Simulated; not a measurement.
# SbPt: a trial structure relaxed, part 3 of 3

Aim: relax SbPt from this start, wurtzite type (P6_3mc, No. 186), and see where it ends.

DFT PBE, scalar-relativistic, plane waves, PAW.

## 5. Variant: pseudopotentials.kind paw, pseudopotentials.source jth, ecutwfc left out

input.yaml

```yaml
crystal:
  lattice:
    - [4.5958181949, 0.0, 0.0]
    - [-2.2979090974, 3.980095308, 0.0]
    - [0.0, 0.0, 5.5460823109]
  atoms:
    - { symbol: Sb, position: [0.3333333333, 0.6666666667, 0.9410463462] }
    - { symbol: Sb, position: [0.6666666667, 0.3333333333, 0.4410463462] }
    - { symbol: Pt, position: [0.3333333333, 0.6666666667, 0.4410536538] }
    - { symbol: Pt, position: [0.6666666667, 0.3333333333, 0.9410536538] }
kpoints:
  mp_grid: { grid: [12, 12, 8] }
hamiltonian:
  xc: pbe
  pseudopotentials: { kind: paw, source: jth }
scf:
  occupations: { method: gaussian, width: 0.1 }
output:
  forces: true
  eigenvalues: true
  stress: true
```

The run is started by

```bash
dft run input.yaml --threads 1 --pin off --max-ram 2560MiB --backend cpu --events-out ev --progress --plain --runs-dir out
```

The log of the run, shortened:

```text
Warning: the atoms were moved onto the symmetric positions of the space group found under crystal.symmetry.tolerance 1.0e-5 (fractional; no operation is sought that the atoms, as they stand in a round, miss by more than twice it, and no atom is moved by as much as it), and the run uses [...]
Warning: <dir> the checks of this Sb dataset prove no rule for summing its radial tables, as where they were carried onto another mesh than they were made on, and Gregory's rule is taken, under which a leading mesh point left out moves its sums only by what lay on the interval it spanned. [...]
Warning: <dir> the checks of this Pt dataset prove no rule for summing its radial tables, as where they were carried onto another mesh than they were made on, and Gregory's rule is taken, under which a leading mesh point left out moves its sums only by what lay on the interval it spanned. [...]
Warning: RAYON_NUM_THREADS=1 ignored (pool sized by the plan → 1); use --threads N
[...]
SCF iter   8: F=-33283.818670 eV  HF=-33283.818670 eV  |F-HF|=1.14e-8  |Δ(HF+E_count)|=   5.99e-8  Δρ=5.06e-6  dr2=9.39e-9  ethr=2.00e-10  ⟨swp⟩=7.4  Hψ=16134  notcnv=0
[...]
SCF converged after 8 iterations
Free energy (F): -33283.818670 eV
[...]
E sigma→0 (E₀):  -33283.813560 eV
Entropy (-TS):   -0.010219 eV (-2.555 meV/atom)
Fermi energy:    10.575200 eV
[...]
--- Forces (eV/Å), atoms counted from 1 ---
  atom   1  Sb    -0.00000000    -0.00000000     0.00000000
  atom   2  Sb     0.00000000     0.00000000    -0.00000000
  atom   3  Pt     0.00000000    -0.00000000     0.00000000
  atom   4  Pt    -0.00000000     0.00000000    -0.00000000
[...]
--- Stress (GPa, compression-positive) ---
       -0.120816      -0.000000      -0.000000
        0.000000      -0.120816      -0.000000
       -0.000000      -0.000000      -0.266770
  P = ⅓ Tr σ = -0.1695 GPa (-1.695 kbar)
--- Band table (eV; the first three rows and the last of 95) ---
[...]
```

Wall time 78 s (1 thread of Intel Xeon 6975P-C (Granite Rapids), shared host); peak memory 2.2 GiB.

```tsv
run	ending	energy change	pressure (GPa)	gap (eV)	force (eV/Å)	cycles	time
step 4	converged	-	0.0	0.00	0.00	-	3.6 min
variant	converged	not comparable	-0.2	0.00	0.00	8	78 s
```

After a change of potentials the difference of the totals has no physical meaning; pressure, gap, moments and forces, where computed, barely move.

## 6. Relaxation repeated from the new cell

input.yaml

```yaml
crystal:
  lattice:
    - [4.5958181949, 0.0, 0.0]
    - [-2.2979090974, 3.980095308, 0.0]
    - [0.0, 0.0, 5.5460823109]
  atoms:
    - { symbol: Sb, position: [0.3333333333, 0.6666666667, 0.9410463462] }
    - { symbol: Sb, position: [0.6666666667, 0.3333333333, 0.4410463462] }
    - { symbol: Pt, position: [0.3333333333, 0.6666666667, 0.4410536538] }
    - { symbol: Pt, position: [0.6666666667, 0.3333333333, 0.9410536538] }
basis:
  ecutwfc: 420
kpoints:
  mp_grid: { grid: [12, 12, 8] }
hamiltonian:
  xc: pbe
scf:
  occupations: { method: gaussian, width: 0.1 }
output:
  forces: true
  stress: true
  eigenvalues: true
relax:
  adjacent_minimum: "off"
  f_tol: 0.01
  max_steps: 80
  cell: { stress_tol: 0.05 }
```

The run is started by

```bash
dft run input.yaml --threads 1 --pin off --max-ram 2560MiB --backend cpu --events-out ev --progress --plain --runs-dir out
```

The log of the run, shortened:

```text
Warning: the atoms were moved onto the symmetric positions of the space group found under crystal.symmetry.tolerance 1.0e-5 (fractional; no operation is sought that the atoms, as they stand in a round, miss by more than twice it, and no atom is moved by as much as it), and the run uses [...]
Warning: RAYON_NUM_THREADS=1 ignored (pool sized by the plan → 1); use --threads N
[...]
Pseudopotentials: kind: paw
Pseudopotential: Sb, paw, valence charge 15, recommended cutoff 420 eV (normal), Sb.paw
Pseudopotential: Pt, paw, valence charge 18, recommended cutoff 420 eV (normal), Pt.paw
[...]
  F+E_penalty+E_count = -38015.79936696 eV   max|allowed force component| = 1.515e-16 eV/Å   (the final SCF, on the basis selected at the relaxed cell)
  cell:  # Å, volume = 101.4478 Å³
    - [4.595818194924166, -2.8867338966149344e-11, 0.0]
    - [-2.297909097437083, 3.980095307993505, 0.0]
    - [0.0, 0.0, 5.5460823109]
  atoms:
    - { symbol: Sb, position: [0.3333333333333333, 0.6666666666666665, 0.9410499999999999] }
    - { symbol: Sb, position: [0.6666666666666666, 0.3333333333333333, 0.44105] }
    - { symbol: Pt, position: [0.3333333333333333, 0.6666666666666665, 0.44105] }
    - { symbol: Pt, position: [0.6666666666666666, 0.3333333333333333, 0.9410499999999999] }
```

Run time: 19 s. Hardware: 1 thread of Intel Xeon 6975P-C (Granite Rapids), shared host; peak memory 0.59 GiB.

Step by step:

| step | E - E(step 1) (eV/cell) | largest force component (eV/Å) | pressure (GPa) | volume (Å³) |
| --- | --- | --- | --- | --- |
| 1 | 0.0000 | 0.0000 | -0.01 | 101.45 |
| 2 | 0.0000 | 0.0000 | -0.01 | 101.45 |

Step 1 is the start. Step 2 repeats the geometry before it on a plane-wave basis chosen anew for that cell, so its energy need not be comparable with the rows above.

|  | before | after | change |
| --- | --- | --- | --- |
| a (Å) | 4.596 | 4.596 | 0.0 % |
| b (Å) | 4.596 | 4.596 | 0.0 % |
| c (Å) | 5.546 | 5.546 | 0.0 % |
| volume (Å³/atom) | 25.36 | 25.36 | 0.0 % |
| shortest distance (Å) | 2.653 | 2.653 | 0.0 % |
| space group (0.01 Å) | P6_3/mmc | P6_3/mmc | same |

Forces and stress were held to the start's 24 operations: a distortion of lower symmetry was not tested.

## 7. The same system, input altered

input.yaml

```yaml
crystal:
  lattice:
    - [4.5958181949, 0.0, 0.0]
    - [-2.2979090974, 3.980095308, 0.0]
    - [0.0, 0.0, 5.5460823109]
  atoms:
    - { symbol: Sb, position: [0.3333333333, 0.6666666667, 0.94105] }
    - { symbol: Sb, position: [0.6666666667, 0.3333333333, 0.44105] }
    - { symbol: Pt, position: [0.3333333333, 0.6666666667, 0.44105] }
    - { symbol: Pt, position: [0.6666666667, 0.3333333333, 0.94105] }
basis:
  ecutwfc: 420
kpoints:
  mp_grid: { grid: [12, 12, 8] }
hamiltonian:
  xc: pbe
scf:
  occupations: { method: gaussian, width: 5.0 }
  max_iter: 60
output:
  forces: true
  eigenvalues: true
  stress: true
```

The run is started by

```bash
dft run input.yaml --threads 1 --pin off --max-ram 2560MiB --backend cpu --events-out ev --progress --plain --runs-dir out
```

The log of the run, shortened:

```text
Warning: RAYON_NUM_THREADS=1 ignored (pool sized by the plan → 1); use --threads N
band count auto-derived: 76 (N_el = 66.0; filled up to band 33; 40 by the electrons, moments and atoms)
[...]
Pseudopotentials: kind: paw
Pseudopotential: Sb, paw, valence charge 15, recommended cutoff 420 eV (normal), Sb.paw
Pseudopotential: Pt, paw, valence charge 18, recommended cutoff 420 eV (normal), Pt.paw
Functional definition: PBE
[...]
Crystal: 4 atoms, lattice volume = 101.448 Å³
[...]
--- Forces (eV/Å), atoms counted from 1 ---
  atom   1  Sb     0.00000000    -0.00000000     0.00000000
  atom   2  Sb     0.00000000     0.00000000    -0.00000000
  atom   3  Pt    -0.00000000    -0.00000000     0.00000000
  atom   4  Pt     0.00000000     0.00000000    -0.00000000
[...]
--- Stress (GPa, compression-positive) ---
       23.795816      -0.000000      -0.000000
       -0.000000      23.795816      -0.000000
       -0.000000      -0.000000      24.991429
  P = ⅓ Tr σ = 24.1944 GPa (241.944 kbar)
--- Band table (eV; the first three rows and the last of 95) ---
[...]
```

Wall time 20 s (1 thread of Intel Xeon 6975P-C (Granite Rapids), shared host); peak memory 0.77 GiB.

## 8. Can this result be trusted?

This run ends as converged. It gives a pressure of 24 GPa, far from the sound run.

Look at the input: scf.occupations.width is 5.0. Occupations are smeared over electronvolts, wider than many features of the bands.

To undo it: set scf.occupations.width to 0.1.

```tsv
run	ending	energy change	pressure (GPa)	gap (eV)	force (eV/Å)	cycles	time
step 6	converged	0	0.0	0.00	0.00	-	19 s
altered	converged	+83.0 meV/atom (σ→0)	24.2	0.00	0.00	7	20 s
```

Changing the smearing moves the energy by +83.0 meV/atom (σ→0 values), and the pressure goes from 0.0 to 24.2 GPa.

## 9. Results

This closing draws on all 3 parts. Changes of volume or cell count from the first structure of part 1.

Formation energies count from the elements, computed with the same settings in runs not shown here.

```
                          quantity                                                                       value
                              cell  a = 4.596 Å, b = 4.596 Å, c = 5.546 Å, α = 90.00°, β = 90.00°, γ = 120.00°
                       space group                                                          P6_3/mmc (No. 194)
                            volume                                                               25.36 Å³/atom
                   gap on the mesh                                                                none (metal)
formation energy from the elements                                                              -0.196 eV/atom
```

The structure ended in another space group than at the start: P6_3mc to P6_3/mmc. With -0.20 eV/atom it lies under the elements, which doesn't yet make it stable against other compounds of them. Spin-orbit coupling is left out for Pt, Sb.
